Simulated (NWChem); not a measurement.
```json
[
 {"": "A", "SMILES": "[OH][Ta]([F])([F])([F])[F]", "formula": "TaHOF4", "geometry optimised at": "PBE0/def2-SVP"},
 {"": "B", "SMILES": "CCCCCl", "formula": "C4H9Cl", "geometry optimised at": "PBE0/def2-SVP"},
 {"": "C", "SMILES": "CCCN", "formula": "C3H9N", "geometry optimised at": "PBE0/def2-SVP"},
 {"": "D", "SMILES": "C[SiH2][SiH3]", "formula": "CH8Si2", "geometry optimised at": "PBE0/def2-SVP"}
]
```

Rank by dipole moment, lowest first, as NWChem gives it at B3LYP/def2-SVPD; def2 core potentials past Kr. Flexible species stand in one conformer each, which need not be the lowest.

D (0.88 D), C (1.22 D), B (2.07 D), A (3.42 D)
